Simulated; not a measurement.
# InMoSe3: a trial structure relaxed, part 2 of 2

Aim: relax InMoSe3 from this start, cubic perovskite type (Pm-3m, No. 221), and see where it ends.

DFT PBE, scalar-relativistic, plane waves, PAW. Earlier steps stand in the parts before.

## (4) Relaxing cell and atoms

The input, input.yaml:

```yaml
crystal:
  lattice:
    - [5.2254498368, 0.0, 0.0]
    - [0.0, 5.2254498368, 0.0]
    - [0.0, 0.0, 5.2254498368]
  atoms:
    - { symbol: In, position: [0.5, 0.5, 0.5] }
    - { symbol: Mo, position: [0.0, 0.0, 0.0], spin: 4.42 }
    - { symbol: Se, position: [0.0, 0.5, 0.5], spin: -0.29 }
    - { symbol: Se, position: [0.5, 0.0, 0.5], spin: -0.29 }
    - { symbol: Se, position: [0.5, 0.5, 0.0], spin: -0.29 }
basis:
  ecutwfc: 420
kpoints:
  mp_grid: { grid: [8, 8, 8] }
hamiltonian:
  xc: pbe
scf:
  occupations: { method: gaussian, width: 0.1 }
output:
  forces: true
  stress: true
  eigenvalues: true
  populations: true
magnetization:
  spin_polarized: true
relax:
  adjacent_minimum: "off"
  f_tol: 0.01
  max_steps: 80
  cell: { stress_tol: 0.05 }
```

Run with:

```
$ dft run input.yaml --threads 1 --pin off --max-ram 2560MiB --backend cpu --events-out ev --progress --plain --runs-dir out
```

The program printed:

```text
Warning: RAYON_NUM_THREADS=1 ignored (pool sized by the plan → 1); use --threads N
Engine: dft, x86_64-unknown-linux-gnu
Pseudopotentials: kind: paw
Pseudopotential: In, paw, valence charge 13, recommended cutoff 420 eV (normal), In.paw
Pseudopotential: Mo, paw, valence charge 14, recommended cutoff 420 eV (normal), Mo.paw
Pseudopotential: Se, paw, valence charge 16, recommended cutoff 420 eV (normal), Se.paw
Functional definition: PBE
  parameter kappa = 0.804
  parameter beta = 0.06672455060314922
  exchange = pbe_x(kappa = kappa, mu = beta*pi^2/3)
  correlation = pbe_c(beta = beta)
Crystal: 5 atoms, lattice volume = 142.683 Å³
Basis set: ecut = 420 eV, 2801 PW (Γ), exchange–correlation on 72×72×72 points (8 copies of the dense FFT grid, shifted against one another)
Bands: 49, of which v1, the nominal top of the filled ones, is band 38 counted from 1 (37 counted from 0)
Symmetry: 48 space group operations
Space group: Pm-3m (ITA 221), of the structure as read, at distance tolerance 5.2e-5 Å
Magnetic group: BNS 221.92 (UNI 1594), of the structure as read, at distance tolerance 5.2e-5 Å
k-points: 35 of 512
Non-local potential: In, projectors of the file, l = 0: 2, l = 1: 2, l = 2: 2, l = 3: 2
Non-local potential: Mo, projectors of the file, l = 0: 3, l = 1: 2, l = 2: 2, l = 3: 1
Non-local potential: Se, projectors of the file, l = 0: 2, l = 1: 2, l = 2: 3, l = 3: 1
PAW form: soft (Blöchl's): semilocal exchange-correlation on the pseudo side does not see the compensation charge
PAW one-centre angular grid: In, 590 points (default); XC on 64 Gauss nodes
PAW one-centre angular grid: Mo, 590 points (default); XC on 64 Gauss nodes
PAW one-centre angular grid: Se, 590 points (default); XC on 64 Gauss nodes
Initial density: superposition of atomic densities (chi_scale 0.1, normalization cell, long waves kept (reshape's long-wave potential 0.02 eV rms))
Starting moments: Σ|m| = 5.29 μB on 4 of 5 sites
Initial wavefunctions: pseudopotential atomic-orbital guess
Functional: x = pbe(κ = 0.804, μ = 0.2195149727645171), c = pbe(β = 0.06672455060314922)
SCF iter   1: F=—  HF=-26955.892372 eV  |F-HF|=—  |Δ(HF+E_count)|=         —  Δρ=2.67e-2 (↑2.67e-2 ↓1.43e-2)  dr2=6.13e0  dr2_m=1.10e-1  M=2.923 μB ∫|m|=4.777 μB  β_m=0.30  ethr=3.10e-3  ⟨swp⟩=6.8  Hψ=12603  notcnv=0  defer=9
Mixer restart at iter 1: flushing history
preconditioner: auto → Kerker (q_TF=auto, 2.451 Å⁻¹)  [metal: Δε(μ)=0.005 eV  Ē_g=11.881 eV  σ=0.100 eV  W_gap=0.03  n_scr=32 (ndim 8)  ℏωp=18.9 eV  f_vac=0.013  D(μ)=5.24/eV (n_scr^D=32)]
spin=Collinear: Kerker preconditioning applied to the charge; magnetization (m = ρ↑ − ρ↓) channel mixes plain (no charge-response kernel on spin).
SCF iter   2: F=—  HF=-26956.333936 eV  |F-HF|=—  |Δ(HF+E_count)|=   4.42e-1  Δρ=1.92e-2 (↑1.92e-2 ↓1.24e-2)  dr2=4.36e0  dr2_m=4.14e-2  M=2.858 μB ∫|m|=4.826 μB  β_m=0.65  ethr=3.10e-3  ⟨swp⟩=2.0  Hψ=4519  notcnv=0  defer=251
SCF iter   3: F=—  HF=-26955.822204 eV  |F-HF|=—  |Δ(HF+E_count)|=   5.12e-1  Δρ=1.03e-2 (↑1.03e-2 ↓5.00e-3)  dr2=2.81e-1  dr2_m=3.82e-2  M=2.913 μB ∫|m|=5.153 μB  β_m=0.82  ethr=3.10e-3  ⟨swp⟩=3.0  Hψ=6040  notcnv=0  defer=258
SCF iter   4: F=—  HF=-26956.267585 eV  |F-HF|=—  |Δ(HF+E_count)|=         —  Δρ=5.98e-3 (↑5.98e-3 ↓2.53e-3)  dr2=5.82e-2  dr2_m=1.87e-2  M=2.987 μB ∫|m|=5.648 μB  β_m=0.82  ethr=3.75e-4  ⟨swp⟩=2.1  Hψ=7165  notcnv=0  defer=276
Mixer restart at iter 4: flushing history
SCF iter   5: F=—  HF=-26956.300801 eV  |F-HF|=—  |Δ(HF+E_count)|=   3.32e-2  Δρ=2.36e-3 (↑2.36e-3 ↓9.96e-4)  dr2=2.28e-2  dr2_m=1.55e-3  M=2.977 μB ∫|m|=5.738 μB  β_m=0.91  ethr=7.76e-5  ⟨swp⟩=2.1  Hψ=6010  notcnv=0  defer=277
SCF iter   6: F=—  HF=-26956.300939 eV  |F-HF|=—  |Δ(HF+E_count)|=   1.38e-4  Δρ=8.53e-4 (↑8.53e-4 ↓6.03e-4)  dr2=2.09e-3  dr2_m=3.08e-4  M=2.959 μB ∫|m|=5.753 μB  β_m=0.80  ethr=3.04e-5  ⟨swp⟩=2.0  Hψ=6230  notcnv=0  defer=277
SCF iter   7: F=—  HF=-26956.299813 eV  |F-HF|=—  |Δ(HF+E_count)|=   1.13e-3  Δρ=5.28e-4 (↑5.28e-4 ↓2.91e-4)  dr2=1.09e-3  dr2_m=1.09e-4  M=2.957 μB ∫|m|=5.756 μB  β_m=0.90  ethr=2.79e-6  ⟨swp⟩=2.0  Hψ=6216  notcnv=0  defer=277
SCF iter   8: F=—  HF=-26956.300816 eV  |F-HF|=—  |Δ(HF+E_count)|=   1.00e-3  Δρ=1.85e-4 (↑1.35e-4 ↓1.85e-4)  dr2=6.60e-4  dr2_m=2.72e-6  M=2.955 μB ∫|m|=5.753 μB  β_m=0.95  ethr=1.46e-6  ⟨swp⟩=2.0  Hψ=5473  notcnv=0  defer=277
SCF iter   9: F=—  HF=-26956.300764 eV  |F-HF|=—  |Δ(HF+E_count)|=   5.23e-5  Δρ=7.93e-5 (↑7.93e-5 ↓6.49e-5)  dr2=4.43e-5  dr2_m=1.24e-6  M=2.955 μB ∫|m|=5.764 μB  β_m=0.90  ethr=8.79e-7  ⟨swp⟩=2.0  Hψ=3986  notcnv=0  defer=277
SCF iter  10: F=—  HF=-26956.300737 eV  |F-HF|=—  |Δ(HF+E_count)|=   2.68e-5  Δρ=2.32e-5 (↑1.93e-5 ↓2.32e-5)  dr2=4.89e-6  dr2_m=9.27e-8  M=2.955 μB ∫|m|=5.766 μB  β_m=0.95  ethr=5.91e-8  ⟨swp⟩=2.0  Hψ=4754  notcnv=0  defer=277
SCF iter  11: F=—  HF=-26956.300739 eV  |F-HF|=—  |Δ(HF+E_count)|=   1.62e-6  Δρ=8.36e-6 (↑8.36e-6 ↓8.31e-6)  dr2=7.19e-7  dr2_m=1.53e-8  M=2.955 μB ∫|m|=5.765 μB  β_m=0.97  ethr=6.52e-9  ⟨swp⟩=2.0  Hψ=4155  notcnv=0  defer=277
SCF iter  12: F=—  HF=-26956.300739 eV  |F-HF|=—  |Δ(HF+E_count)|=   3.82e-7  Δρ=3.77e-6 (↑3.77e-6 ↓2.49e-6)  dr2=8.77e-8  dr2_m=2.53e-9  M=2.955 μB ∫|m|=5.765 μB  β_m=0.99  ethr=9.59e-10  ⟨swp⟩=2.0  Hψ=4221  notcnv=0  defer=277
SCF iter  13: F=-26956.300739 eV  HF=-26956.300739 eV  |F-HF|=6.55e-10  |Δ(HF+E_count)|=   5.30e-8  Δρ=8.67e-7 (↑8.67e-7 ↓6.93e-7)  dr2=6.88e-9  dr2_m=7.16e-11  M=2.955 μB ∫|m|=5.765 μB  ethr=1.17e-10  ⟨swp⟩=9.1  Hψ=14256  notcnv=0
SCF 1 converged in 13 iterations: F = -26956.300739 eV  dr2 = 6.88e-9
relax step   1: F+E_penalty+E_count = -26956.30073943 eV  Δ(F+E_penalty+E_count) = +0.000e0 eV  max|allowed force component| = 2.083e-28 eV/Å  Δτ_max = 0.0000 Å  P = -0.065 GPa  Ω = 142.683 Å³  (13 SCF iters, dr2 threshold 1.00e-7 eV, accepted)
Crystal: 5 atoms, lattice volume = 142.463 Å³
Initial density: handed on by an earlier stage of this run
Starting moments: Σ|m| = 5.29 μB on 4 of 5 sites; this step starts from the density that it was given
Initial wavefunctions: those handed on with the density
iter 1 solved again at ethr=1.04e-8 eV; its pass at ethr=3.10e-3 eV (dr2=7.77e-6 eV) is discarded
SCF iter   1: F=—  HF=-26956.300813 eV  |F-HF|=—  |Δ(HF+E_count)|=         —  Δρ=8.70e-5 (↑8.70e-5 ↓7.36e-5)  dr2=4.75e-6  dr2_m=7.85e-6  M=2.956 μB ∫|m|=5.759 μB  β_m=0.65  ethr=1.04e-8  ⟨swp⟩=2.2  Hψ=14192  notcnv=0
preconditioner: auto → Kerker (q_TF=auto, 2.023 Å⁻¹)  [metal: Δε(μ)=0.015 eV  Ē_g=11.204 eV  σ=0.100 eV  W_gap=0.08  n_scr=18 (ndim 8)  ℏωp=18.9 eV  f_vac=0.015  D(μ)=3.66/eV (n_scr^D=26)]
spin=Collinear: Kerker preconditioning applied to the charge; magnetization (m = ρ↑ − ρ↓) channel mixes plain (no charge-response kernel on spin).
SCF iter   2: F=—  HF=-26956.300818 eV  |F-HF|=—  |Δ(HF+E_count)|=   5.35e-6  Δρ=3.78e-5 (↑3.78e-5 ↓2.53e-5)  dr2=2.57e-6  dr2_m=1.13e-6  M=2.956 μB ∫|m|=5.759 μB  β_m=0.65  ethr=6.34e-9  ⟨swp⟩=2.2  Hψ=4489  notcnv=0
SCF iter   3: F=—  HF=-26956.300820 eV  |F-HF|=—  |Δ(HF+E_count)|=   1.90e-6  Δρ=7.47e-6 (↑7.36e-6 ↓7.47e-6)  dr2=1.21e-6  dr2_m=3.93e-9  M=2.956 μB ∫|m|=5.759 μB  β_m=0.82  ethr=3.43e-9  ⟨swp⟩=2.0  Hψ=4417  notcnv=0
SCF iter   4: F=—  HF=-26956.300820 eV  |F-HF|=—  |Δ(HF+E_count)|=   5.54e-7  Δρ=4.84e-6 (↑4.84e-6 ↓2.93e-6)  dr2=5.76e-8  dr2_m=8.29e-9  M=2.956 μB ∫|m|=5.759 μB  β_m=0.83  ethr=1.61e-9  ⟨swp⟩=2.0  Hψ=3998  notcnv=0
SCF iter   5: F=—  HF=-26956.300820 eV  |F-HF|=—  |Δ(HF+E_count)|=   1.83e-7  Δρ=2.89e-6 (↑2.89e-6 ↓1.37e-6)  dr2=4.18e-8  dr2_m=1.69e-9  M=2.956 μB ∫|m|=5.759 μB  β_m=0.91  ethr=7.67e-11  ⟨swp⟩=2.0  Hψ=5942  notcnv=0
SCF iter   6: F=—  HF=-26956.300820 eV  |F-HF|=—  |Δ(HF+E_count)|=   9.03e-8  Δρ=1.48e-6 (↑1.48e-6 ↓4.68e-7)  dr2=8.69e-9  dr2_m=5.63e-10  M=2.956 μB ∫|m|=5.759 μB  β_m=0.84  ethr=5.58e-11  ⟨swp⟩=2.3  Hψ=5976  notcnv=0
SCF iter   7: F=—  HF=-26956.300820 eV  |F-HF|=—  |Δ(HF+E_count)|=   1.34e-8  Δρ=5.12e-7 (↑5.12e-7 ↓2.27e-7)  dr2=1.23e-9  dr2_m=7.46e-11  M=2.956 μB ∫|m|=5.759 μB  β_m=0.92  ethr=1.16e-11  ⟨swp⟩=2.0  Hψ=6001  notcnv=0
SCF iter   8: F=-26956.300820 eV  HF=-26956.300820 eV  |F-HF|=4.87e-10  |Δ(HF+E_count)|=   1.41e-9  Δρ=3.43e-7 (↑3.43e-7 ↓1.09e-7)  dr2=6.00e-10  dr2_m=3.42e-11  M=2.956 μB ∫|m|=5.759 μB  ethr=1.65e-12  ⟨swp⟩=1.5  Hψ=9695  notcnv=0
SCF 2 converged in 8 iterations: F = -26956.300820 eV  dr2 = 6.00e-10
relax step   2: F+E_penalty+E_count = -26956.30082005 eV  Δ(F+E_penalty+E_count) = -8.061e-5 eV  max|allowed force component| = 9.387e-30 eV/Å  Δτ_max = 0.0000 Å  P = +0.001 GPa  Ω = 142.463 Å³  energy of the carried Pulay correction = +3.673e-5 eV  (8 SCF iters, dr2 threshold 1.05e-8 eV, accepted)
Initial wavefunctions: pseudopotential atomic-orbital guess (no wavefunctions were taken with the density)
iter 1 solved again at ethr=1.70e-7 eV; its pass at ethr=3.10e-3 eV (dr2=1.28e-4 eV) is discarded
SCF iter   1: F=—  HF=-26956.300781 eV  |F-HF|=—  |Δ(HF+E_count)|=         —  Δρ=1.24e-6 (↑1.06e-6 ↓1.24e-6)  dr2=1.59e-9  dr2_m=1.41e-10  M=2.956 μB ∫|m|=5.759 μB  β_m=0.65  ethr=1.70e-7  ⟨swp⟩=3.1  Hψ=20561  notcnv=0
eigensolver tolerance schedule: the retry pair's looser diagonalisation over-reported the residual by 79974.09 of it (diagonalisation noise at an unbounded share of the residual, at the tolerance the schedule requests for it); recorded, not acted on — ethr = c·dr2/N_el stays at c = 1.0e-1
preconditioner: auto → Kerker (q_TF=auto, 2.023 Å⁻¹)  [metal: Δε(μ)=0.015 eV  Ē_g=11.203 eV  σ=0.100 eV  W_gap=0.09  n_scr=18 (ndim 8)  ℏωp=18.9 eV  f_vac=0.015  D(μ)=3.66/eV (n_scr^D=26)]
spin=Collinear: Kerker preconditioning applied to the charge; magnetization (m = ρ↑ − ρ↓) channel mixes plain (no charge-response kernel on spin).
SCF iter   2: F=—  HF=-26956.300782 eV  |F-HF|=—  |Δ(HF+E_count)|=   1.01e-6  Δρ=4.80e-7 (↑4.80e-7 ↓4.20e-7)  dr2=3.97e-10  dr2_m=4.45e-11  M=2.956 μB ∫|m|=5.759 μB  β_m=0.49  ethr=2.13e-12  ⟨swp⟩=3.8  Hψ=9014  notcnv=0
SCF iter   3: F=—  HF=-26956.300782 eV  |F-HF|=—  |Δ(HF+E_count)|=  2.04e-10  Δρ=2.98e-7 (↑2.98e-7 ↓2.47e-7)  dr2=1.71e-10  dr2_m=1.66e-11  M=2.956 μB ∫|m|=5.759 μB  β_m=0.74  ethr=1.00e-12  ⟨swp⟩=1.0  Hψ=3431  notcnv=0
SCF iter   4: F=—  HF=-26956.300782 eV  |F-HF|=—  |Δ(HF+E_count)|=  2.00e-10  Δρ=5.61e-8 (↑5.61e-8 ↓3.24e-8)  dr2=2.56e-11  dr2_m=5.98e-13  M=2.956 μB ∫|m|=5.759 μB  β_m=0.76  ethr=1.00e-12  ⟨swp⟩=1.7  Hψ=3669  notcnv=0
SCF iter   5: F=—  HF=-26956.300782 eV  |F-HF|=—  |Δ(HF+E_count)|=  1.09e-11  Δρ=8.19e-8 (↑8.19e-8 ↓2.98e-8)  dr2=6.25e-11  dr2_m=1.11e-12  M=2.956 μB ∫|m|=5.759 μB  β_m=0.86  ethr=1.00e-12  ⟨swp⟩=1.0  Hψ=3430  notcnv=0
SCF iter   6: F=-26956.300782 eV  HF=-26956.300782 eV  |F-HF|=3.64e-12  |Δ(HF+E_count)|=  3.64e-12  Δρ=5.92e-8 (↑5.92e-8 ↓1.51e-8)  dr2=1.73e-11  dr2_m=8.95e-13  M=2.956 μB ∫|m|=5.759 μB  ethr=1.00e-12  ⟨swp⟩=2.5  Hψ=10153  notcnv=0
SCF 3 converged in 6 iterations: F = -26956.300782 eV  dr2 = 1.73e-11
relax step   3: F+E_penalty+E_count = -26956.30078187 eV  Δ(F+E_penalty+E_count) = +3.817e-5 eV  max|allowed force component| = 1.338e-29 eV/Å  Δτ_max = 0.0000 Å  P = +0.001 GPa  Ω = 142.463 Å³  stress off target by 9.20e-4 GPa  SCF on the basis re-selected at this cell (its energy is not comparable with the rows above)  (6 SCF iters)
basis re-selected at this cell: Δ(F+E_penalty+E_count) = +3.817e-5 eV, ΔP = +0.000 GPa vs the last step (what re-selecting the basis moved, of the pressure what is left beyond the Pulay correction that the steps carried, after the strain that the cell walked since its last selection, with what the two solves' SCF thresholds leave and, on support functions, any second-order correction that the steps lacked; it is no measure of the basis error at this ecutwfc). This SCF's stress stands 9.20e-4 GPa from its target on what of the cell is left free (relax.cell.stress_tol is 5.00e-2 GPa) and its largest allowed force component is 1.34e-29 eV/Å (relax.f_tol is 1.00e-2 eV/Å): within both
SCF converged after 6 iterations
Magnetization: 2.9557 μB (38.9778 up, 36.0222 down)
Absolute magnetization: 5.7067 μB (∫|ρ↑−ρ↓|, with the PAW one-centre terms)
Spin contamination: 1.1044 ħ² per cell (⟨S²⟩ above its minimum at these occupations)
Per-site moments (μB) at R_I (Å): [(0.007921249679317387, 1.0771959725163964), (3.9881945195108353, 1.5233851536663634), (-0.313245928427494, 1.0771959725163964), (-0.31324592842749344, 1.0771959725163964), (-0.3132459284274937, 1.0771959725163964)]
Free energy (F): -26956.300782 eV
Harris-Foulkes:  -26956.300782 eV  (|F-HF|=3.64e-12)
Internal energy: -26956.282492 eV  (E = F + TS)
E sigma→0 (E₀):  -26956.291637 eV
Entropy (-TS):   -0.018289 eV (-3.658 meV/atom)
Fermi energy:    7.307040 eV
--- Per-component energies (eV) ---
  E_band       = -1457.446456
  E_kinetic    = 1034.762898
  E_local      = -10409.156775  (includes V_loc(G=0)·N_el)
  E_nonlocal   = -1268.821949
  E_hartree    = 4798.333271
  E_xc         = -705.047859
  E_vxc        = -614.222767  (∫ρ·V_xc dr)
  E_paw        = -13094.617460  (= ΣΔE_a)
  E_vpaw       = 203.327258  (= ΣTr[D̂ρ^β])
  E_aug_tail   = -0.001690  (compensation charges beyond the density's cutoff)
  E_ewald      = -7311.732927
  E_smearing   = -0.018289  (= −TS)
  E_closure    = 0.000000  (closes the sum)
  Σ components = -26956.300782   (vs F -26956.300782, Δ=0.00e0)
--- Forces (eV/Å), atoms counted from 1 ---
  atom   1  In     0.00000000    -0.00000000     0.00000000
  atom   2  Mo     0.00000000    -0.00000000    -0.00000000
  atom   3  Se     0.00000000    -0.00000000    -0.00000000
  atom   4  Se     0.00000000    -0.00000000     0.00000000
  atom   5  Se     0.00000000    -0.00000000     0.00000000
  max |Σ_I F_I| component: 1.72e-29 eV/Å
--- Stress (GPa, compression-positive) ---
        0.000920      -0.000000       0.000000
       -0.000000       0.000920       0.000000
        0.000000       0.000000       0.000920
  P = ⅓ Tr σ = 0.0009 GPa (0.009 kbar)
--- Band table (eV; the first three rows and the last of 70) ---
  k-point 0 ↑: bands = ["-54.6130", "-39.8030", "-39.8024", "-39.8024", "-39.7821", "-39.7821", "-39.7821", "-39.7807", "-39.7807", "-39.7807", "-39.7415", "-39.7415", "-39.7415", "-39.7415", "-39.7415", "-39.7409", "-28.8096", "-28.8096", "-28.8096", "-7.4887", "-7.4887", "-6.9778", "-6.9778", "-6.9778", "-5.9429", "-3.5842", "-3.5842", "3.0229", "3.0229", "3.0229", "5.6215", "6.0766", "6.0766", "6.1877", "6.1877", "6.1877", "6.6741", "6.6741", "6.6741", "6.8043", "6.8043", "6.8043", "7.4336", "13.8896", "13.8896", "13.8896", "13.9104", "13.9104", "14.4713"]
  k-point 1 ↑: bands = ["-54.6130", "-39.8030", "-39.8024", "-39.8023", "-39.7821", "-39.7820", "-39.7820", "-39.7808", "-39.7808", "-39.7807", "-39.7415", "-39.7415", "-39.7415", "-39.7415", "-39.7415", "-39.7409", "-28.8096", "-28.8096", "-28.8096", "-7.4885", "-7.4674", "-6.9788", "-6.9788", "-6.9778", "-5.8952", "-3.7179", "-3.5812", "2.9767", "3.0556", "3.0556", "5.7465", "5.8564", "6.0488", "6.0488", "6.0958", "6.1903", "6.4185", "6.6644", "6.6644", "6.8852", "6.9106", "6.9106", "8.1819", "13.2962", "13.7330", "13.7330", "13.8971", "14.1014", "14.6739"]
  k-point 2 ↑: bands = ["-54.6130", "-39.8029", "-39.8024", "-39.8023", "-39.7821", "-39.7819", "-39.7819", "-39.7809", "-39.7809", "-39.7807", "-39.7415", "-39.7415", "-39.7415", "-39.7415", "-39.7414", "-39.7410", "-28.8097", "-28.8096", "-28.8096", "-7.4879", "-7.4162", "-6.9813", "-6.9813", "-6.9777", "-5.7478", "-4.0662", "-3.5740", "2.9324", "3.1389", "3.1389", "5.2452", "5.5353", "5.8756", "5.8756", "6.1621", "6.1964", "6.4207", "6.4207", "7.1227", "7.1825", "7.2347", "7.2347", "9.2411", "12.2730", "13.3754", "13.3754", "13.9163", "14.6545", "15.2082"]
  k-point 34 ↓: bands = ["-52.2286", "-39.8360", "-39.8360", "-39.8360", "-39.8253", "-39.8253", "-39.8253", "-39.8251", "-39.8251", "-39.8251", "-39.8133", "-39.8132", "-39.8132", "-39.8132", "-39.8130", "-39.8130", "-26.1506", "-26.1506", "-26.1506", "-7.2114", "-7.2114", "-6.9885", "-6.9885", "-6.9885", "-5.0951", "-5.0951", "-5.0951", "-0.4332", "4.1116", "4.1116", "4.1116", "7.0171", "7.0171", "7.3834", "7.3834", "7.3834", "8.8156", "8.9384", "8.9384", "8.9384", "9.2476", "9.2476", "11.1770", "11.1770", "11.1770", "14.2176", "15.3977", "15.3977", "15.3977"]
--- Relaxed structure (2 steps of the walk, 2 accepted, 1 SCFs on fresh bases) ---
  F+E_penalty+E_count = -26956.30078187 eV   max|allowed force component| = 1.338e-29 eV/Å   (the final SCF, on the basis selected at the relaxed cell)
  cell:  # Å, volume = 142.4631 Å³
    - [5.222768351594649, -1.2037062152420224e-35, 1.6049416203226965e-35]
    - [-1.2037062152420224e-35, 5.222768351594649, -4.012354050806741e-36]
    - [1.6049416203226965e-35, -4.012354050806741e-36, 5.222768351594649]
  atoms:
    - { symbol: In, position: [0.5, 0.5, 0.5] }
    - { symbol: Mo, position: [-1.2285576709740594e-36, 4.991015538332115e-36, 3.839242721793934e-37] }
    - { symbol: Se, position: [2.226760778640482e-36, 0.5, 0.5] }
    - { symbol: Se, position: [0.5, -3.4553184496145406e-36, 0.5] }
    - { symbol: Se, position: [0.5, 0.5, 4.9910155383321146e-36] }
--- Löwdin populations: 5 sites ---
  site symbol       q [e]    m [muB]
     0     In     12.7052     0.0374
     1     Mo     13.2160     4.3518
     2     Se     16.2878    -0.4923
     3     Se     16.2878    -0.4923
     4     Se     16.2878    -0.4923
  spilling = 0.002871 (of n_electrons = 75.000000)
```

Wall time 3.5 min (1 thread of Intel Xeon at 2.50GHz (Skylake/Cascade Lake), shared host); peak memory 0.71 GiB.

Relaxation path:

| step | energy from step 1 (eV/cell) | largest force component (eV/Å) | pressure (GPa) | volume (Å³) |
| --- | --- | --- | --- | --- |
| 1 | 0.0000 | 0.0000 | -0.06 | 142.68 |
| 2 | -0.0001 | 0.0000 | 0.00 | 142.46 |
| 3 | 0.0000 | 0.0000 | 0.00 | 142.46 |

Step 1 is the start. Step 3 repeats the geometry before it on a plane-wave basis chosen anew for that cell, so its energy need not be comparable with the rows above.

|  | before | after | change |
| --- | --- | --- | --- |
| a (Å) | 5.225 | 5.223 | -0.1 % |
| b (Å) | 5.225 | 5.223 | -0.1 % |
| c (Å) | 5.225 | 5.223 | -0.1 % |
| volume (Å³/atom) | 28.54 | 28.49 | -0.2 % |
| shortest distance (Å) | 2.613 | 2.611 | -0.1 % |
| space group (0.01 Å) | Pm-3m | Pm-3m | same |

The run keeps the 48 symmetry operations of the start, so it could not have lowered the symmetry.

By site:

```csv
atom,moment in the atom's sphere (μB),Löwdin electrons
In1,0.01,12.71
Mo2,3.99,13.22
Se3,-0.31,16.29
Se4,-0.31,16.29
Se5,-0.31,16.29
```

The Löwdin counts miss 0.22 of the 75 electrons, which the atomic orbitals do not span, so they are no charges.

## (5) Results

What follows sums up all 2 parts. Changes of volume or cell count from the first structure of part 1.

Formation energies count from the elements, computed with the same settings in runs not shown here.

| quantity | value |
| --- | --- |
| cell | a = 5.223 Å, b = 5.223 Å, c = 5.223 Å, α = 90.00°, β = 90.00°, γ = 90.00° |
| space group | Pm-3m (No. 221) |
| volume | 28.49 Å³/atom |
| gap on the mesh | none (metal) |
| formation energy from the elements | +0.963 eV/atom |
| largest moment | 3.99 μB |

The space group stayed Pm-3m, and from the first guess the volume went from 22.24 to 28.49 Å³/atom. The formation energy of +0.96 eV/atom is positive, so the elements lie lower than this structure; another structure of the compound can lie lower.
